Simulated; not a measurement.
# Sc2PN (ordered alloy on rocksalt lattice): testing the settings of Wannier runs

Which of these Wannier inputs for Sc2PN (ordered alloy on rocksalt lattice) end well? Each is run as it stands.

Program: an electronic-structure code. Level of theory: plane waves, PAW; the settings change from run to run, as each input shows. These are calculated values, not measurements.

### Step 1. The structure to begin with

The structure is trigonal, space group R-3m (No. 166). Conventional cell: a = 3.410 Å, b = 3.410 Å, c = 17.528 Å, α = 90.00°, β = 90.00°, γ = 120.00°. N (site symmetry -3m) has 6 Sc at 2.33 Å in its first shell of neighbours. P (site symmetry -3m) is surrounded by 6 Sc at 2.59 Å. Sc (site symmetry 3m) is surrounded by 3 N at 2.33 Å and 3 P at 2.59 Å.

Coordinates:

```
CELL_PARAMETERS angstrom
1.70508 0.98443 5.84258
-1.70508 0.98443 5.84258
0.00000 -1.96886 5.84258
ATOMIC_POSITIONS crystal
N 0.00000 0.00000 0.00000
P 0.50000 0.50000 0.50000
Sc 0.26255 0.26255 0.26255
Sc 0.73745 0.73745 0.73745
```

The cell was relaxed beforehand with r2SCAN; those runs aren't shown.

### Step 2. Run 1

Contents of input.yaml:

```yaml
crystal:
  lattice:
    - [1.7050827626, 0.9844299919, 5.8425785986]
    - [-1.7050827626, 0.9844299919, 5.8425785986]
    - [0.0, -1.9688599839, 5.8425785986]
  atoms:
    - { symbol: "N", position: [1.0, 0.0, 0.0] }
    - { symbol: P, position: [0.5, 0.5, 0.5] }
    - { symbol: Sc, position: [0.2625543424, 0.2625543424, 0.2625543424] }
    - { symbol: Sc, position: [0.7374456576, 0.7374456576, 0.7374456576] }
kpoints:
  mp_grid: { grid: [8, 8, 8] }
  band_path:
    path:
      - [[0.0, 0.0, 0.0], [0.5, 0.5, 0.5], [0.8144068778747, 0.1855931221253, 0.5]]
      - [[0.5, -0.1855931221253, 0.1855931221253], [0.5, 2.511028080014e-16, 1.281087865232e-16], [0.0, 0.0, 0.0], [0.3427965610626, -0.3427965610626, 3.927927871858e-17]]
      - [[0.6572034389374, 2.524397572973e-17, 0.3427965610626], [0.5, -1.73561677012e-16, 0.5], [0.0, 0.0, 0.0]]
    npoints: 10
hamiltonian:
  xc: pbe
scf:
  occupations: { method: fermi_dirac, width: 0.02 }
  n_extra_bands: 16
output:
  forces: false
  stress: false
  eigenvalues: true
  wannier:
    kmesh: [6, 6, 6]
    projections:
      - { species: Sc, l: d, shell: 3 }
      - { species: "N", l: p, shell: 2 }
      - { species: P, l: p, shell: 3 }
    minimise: true
    write_hr: true
    conv_tol: 1.0e-08
    max_iter: 3
    disentanglement: { window: [2.44, 21.44], frozen_window: [6.44, 13.44] }
```

Run with:

```console
> dft run input.yaml --threads 4 --pin off --max-ram 3686MiB --backend cpu --events-out ev --progress --plain --runs-dir out
```

The program printed:

```text
Error: invalid value for `output.wannier.max_iter`: must be ≥ 5; got 3
```

Wall time 0.09 s (4 threads of Intel Xeon Platinum 8259CL at 2.50GHz (Skylake/Cascade Lake), shared host); peak memory 0.1 GiB.

The program refused the input. The last message names the cause.

### Step 3. Run 2

Edit input.yaml of step 2 so:

```diff
@@ -22,3 +22,3 @@
   occupations: { method: fermi_dirac, width: 0.02 }
-  n_extra_bands: 16
+  n_extra_bands: 8
 output:
@@ -30,4 +30,5 @@
     projections:
-      - { species: Sc, l: d, shell: 3 }
+      - { species: "N", l: s, shell: 2 }
       - { species: "N", l: p, shell: 2 }
+      - { species: P, l: s, shell: 3 }
       - { species: P, l: p, shell: 3 }
@@ -36,3 +37,3 @@
     conv_tol: 1.0e-08
-    max_iter: 3
-    disentanglement: { window: [2.44, 21.44], frozen_window: [6.44, 13.44] }
+    max_iter: 1000
+    disentanglement: { window: [-4.61, 16.69], frozen_window: [9.3, 15.51] }
```

Run with:

```console
> dft run input.yaml --threads 4 --pin off --max-ram 3686MiB --backend cpu --events-out ev --progress --plain --runs-dir out
```

The program printed:

```text
Warning: RAYON_NUM_THREADS=4 ignored (pool sized by the plan → 4); use --threads N
basis.fft_grid_basis auto: the FFT boxes are laid along the combinations [[1, 0, -1], [0, 1, -1], [0, 0, 1]] of the cell's own vectors, 3.410, 3.410 and 6.165 Å long. The dense box has 24×24×45 points. Along the cell's own vectors, as sized, it would have 45×45×45, 3.52 times as many. Of the 12 symmetry operations that the crystal satisfies within crystal.symmetry.tolerance (time reversal apart; of a slab, those that keep its plane) the dense box along the cell's own vectors carries 12, and the one as laid loses 8 of those. basis.fft_grid_basis: typed keeps the cell's own vectors: state it where this run's energies or levels are differenced outside the engine with another run's, or held beside a run that keeps those vectors.
scf.n_extra_bands = 8 over 16 filled bands (N_el = 32.0): the run solves 24 bands
Engine: dft, x86_64-unknown-linux-gnu
Pseudopotentials: kind: paw
Pseudopotential: N, paw, valence charge 5, recommended cutoff 420 eV (normal), N.paw
Pseudopotential: P, paw, valence charge 5, recommended cutoff 420 eV (normal), P.paw
Pseudopotential: Sc, paw, valence charge 11, recommended cutoff 420 eV (normal), Sc.paw
Functional definition: PBE
  parameter kappa = 0.804
  parameter beta = 0.06672455060314922
  exchange = pbe_x(kappa = kappa, mu = beta*pi^2/3)
  correlation = pbe_c(beta = beta)
Crystal: 4 atoms, lattice volume = 58.842 Å³
Basis set: ecut = 420 eV, 1135 PW (Γ), FFT grids on a1−a3, a2−a3, a3
Bands: 24, of which v1, the nominal top of the filled ones, is band 16 counted from 1 (15 counted from 0)
Symmetry: 12 space group operations
Space group: R-3m (ITA 166), of the structure as read, at distance tolerance 3.9e-5 Å
k-points: 65 of 512
Non-local potential: N, projectors of the file, l = 0: 2, l = 1: 2, l = 2: 1
Non-local potential: P, projectors of the file, l = 0: 2, l = 1: 2, l = 2: 2
Non-local potential: Sc, projectors of the file, l = 0: 3, l = 1: 2, l = 2: 3, l = 3: 1
PAW form: soft (Blöchl's): semilocal exchange-correlation on the pseudo side does not see the compensation charge
PAW one-centre angular grid: N, 110 points (default); XC on 64 Gauss nodes
PAW one-centre angular grid: P, 110 points (default); XC on 64 Gauss nodes
PAW one-centre angular grid: Sc, 590 points (default); XC on 64 Gauss nodes
Initial density: superposition of atomic densities (neutral atoms: chi_scale 0, normalization atom), corrected by the library's trained network
Initial wavefunctions: pseudopotential atomic-orbital guess
Functional: x = pbe(κ = 0.804, μ = 0.2195149727645171), c = pbe(β = 0.06672455060314922)
SCF iter   1: F=—  HF=-5417.456418 eV  |F-HF|=—  |Δ(HF+E_count)|=         —  Δρ=3.01e-3  dr2=1.06e-2  ethr=1.77e-3  ⟨swp⟩=6.0  Hψ=6786  notcnv=0  defer=2
preconditioner: auto → Kerker (q_TF=auto, 2.465 Å⁻¹)  [metal: Δε(μ)=0.034 eV  Ē_g=8.050 eV  σ=0.020 eV  W_gap=0.39  n_scr=16 (ndim 8)  ℏωp=19.4 eV  f_vac=0.000  D(μ)=0.74/eV (n_scr^D=2)]
SCF iter   2: F=—  HF=-5417.454758 eV  |F-HF|=—  |Δ(HF+E_count)|=   1.66e-3  Δρ=1.76e-3  dr2=4.73e-3  ethr=3.33e-5  ⟨swp⟩=2.0  Hψ=2327  notcnv=0  defer=124
SCF iter   3: F=—  HF=-5417.453846 eV  |F-HF|=—  |Δ(HF+E_count)|=   9.12e-4  Δρ=4.13e-4  dr2=3.02e-4  ethr=1.48e-5  ⟨swp⟩=2.0  Hψ=2042  notcnv=0  defer=124
SCF iter   4: F=—  HF=-5417.453782 eV  |F-HF|=—  |Δ(HF+E_count)|=   6.41e-5  Δρ=1.52e-4  dr2=4.00e-5  ethr=9.45e-7  ⟨swp⟩=2.5  Hψ=1877  notcnv=0  defer=124
SCF iter   5: F=—  HF=-5417.453775 eV  |F-HF|=—  |Δ(HF+E_count)|=   6.40e-6  Δρ=5.67e-5  dr2=3.22e-6  ethr=1.25e-7  ⟨swp⟩=2.7  Hψ=2213  notcnv=0  defer=124
SCF iter   6: F=—  HF=-5417.453774 eV  |F-HF|=—  |Δ(HF+E_count)|=   8.09e-7  Δρ=1.56e-5  dr2=1.93e-7  ethr=1.01e-8  ⟨swp⟩=2.0  Hψ=1877  notcnv=0  defer=124
SCF iter   7: F=-5417.453774 eV  HF=-5417.453774 eV  |F-HF|=4.63e-10  |Δ(HF+E_count)|=  3.61e-10  Δρ=3.49e-6  dr2=6.84e-9  ethr=3.13e-10  ⟨swp⟩=6.3  Hψ=4415  notcnv=0
SCF 1 converged in 7 iterations: F = -5417.453774 eV  dr2 = 6.84e-9
NSCF: frozen V_eff on 73 k-points
NSCF: frozen V_eff on 35 k-points
the Wannier pass solved 35 of the 216 points of its mesh, and has the states at the others by symmetry: states obtained by the crystal's operations at points that were solved too leave a residual of 3.02e-13 eV (read by the count's bands and the next), within 8.33e-6 eV
NSCF: frozen V_eff on 35 k-points
the Wannier pass solved 35 of the 216 points of its mesh, and has the states at the others by symmetry: states obtained by the crystal's operations at points that were solved too leave a residual of 6.49e-13 eV (read by the count's bands and the next), within 8.33e-6 eV
SCF converged after 7 iterations
Free energy (F): -5417.453774 eV
Harris-Foulkes:  -5417.453774 eV  (|F-HF|=4.63e-10)
Internal energy: -5417.452980 eV  (E = F + TS)
E sigma→0 (E₀):  -5417.453377 eV
Entropy (-TS):   -0.000795 eV (-0.199 meV/atom)
Fermi energy:    11.527879 eV
--- Per-component energies (eV) ---
  E_band       = -241.707999
  E_kinetic    = 727.309338
  E_local      = -1777.983043  (includes V_loc(G=0)·N_el)
  E_nonlocal   = 241.177045
  E_hartree    = 612.785141
  E_xc         = -334.734324
  E_vxc        = -401.458257  (∫ρ·V_xc dr)
  E_paw        = -2605.986767  (= ΣΔE_a)
  E_vpaw       = -256.323838  (= ΣTr[D̂ρ^β])
  E_aug_tail   = 0.000116  (compensation charges beyond the density's cutoff)
  E_ewald      = -2280.020485
  E_smearing   = -0.000795  (= −TS)
  E_closure    = -0.000000  (closes the sum)
  Σ components = -5417.453774   (vs F -5417.453774, Δ=0.00e0)
--- Band table (eV; the first three rows and the last of 65) ---
  k-point 0: bands = ["-37.6452", "-37.5948", "-16.5077", "-16.1766", "-16.1766", "-16.1592", "-16.1337", "-16.1337", "-2.3503", "0.9136", "6.1746", "8.5811", "8.5811", "11.0985", "12.4432", "12.4432", "12.7120", "12.8939", "12.8939", "13.6494", "13.6494", "14.8041", "14.9020", "14.9020"]
  k-point 1: bands = ["-37.6396", "-37.5928", "-16.4903", "-16.2249", "-16.1881", "-16.1704", "-16.1513", "-16.1384", "-2.2429", "1.0018", "6.4445", "8.4172", "8.6219", "10.5003", "11.0754", "11.7163", "12.6798", "13.3820", "13.4756", "14.0825", "14.2678", "14.6151", "14.8773", "14.9855"]
  k-point 2: bands = ["-37.6254", "-37.5886", "-16.4513", "-16.3175", "-16.2468", "-16.2143", "-16.1628", "-16.1512", "-2.0117", "1.3250", "7.0504", "8.0647", "8.6900", "9.0619", "9.9310", "11.0367", "12.4358", "13.9600", "14.0317", "14.0778", "14.4826", "14.8896", "15.3532", "15.8550"]
  k-point 64: bands = ["-37.6415", "-37.5986", "-16.4476", "-16.2237", "-16.1735", "-16.1735", "-16.1369", "-16.1369", "-2.2138", "0.5796", "7.9310", "8.2874", "8.7555", "8.7555", "11.3169", "11.3169", "13.4761", "13.4761", "13.7164", "13.7446", "14.1269", "14.1269", "15.6878", "15.6878"]
WARN: one of the run's output files is refused, and neither it nor the files that depend on it are written in full: <dir> frozen window holds 12 > num_wann = 8 bands at ik = 0 (ik counts from 0, the k-points of the .win, .mmn and .eig files from 1)
Error: frozen window holds 12 > num_wann = 8 bands at ik = 0 (ik counts from 0, the k-points of the .win, .mmn and .eig files from 1)
```

Run time: 4.3 s. Hardware: 4 threads of Intel Xeon Platinum 8259CL at 2.50GHz (Skylake/Cascade Lake), shared host; peak memory 0.5 GiB.

**Diagnosis.** It ended in an error. The frozen window holds more states than there are functions. Fix: project on all shells that make up the frozen bands, or narrow the frozen window.

### Step 4. Summary

```tsv
run	settings	ended	fault	time
1	PBE, 16 functions, 6×6×6, window 2.44 to 21.44 eV, frozen 6.44 to 13.44 eV	refused	see the message	0.09 s
2	PBE, 8 functions, 6×6×6, window -4.61 to 16.69 eV, frozen 9.3 to 15.51 eV	stopped by an error	the frozen window holds more states than there are functions	4.3 s
```

**Reading.** 1 refused, 1 stopped by an error. No run passed without a fault or warning, so no result is quoted.
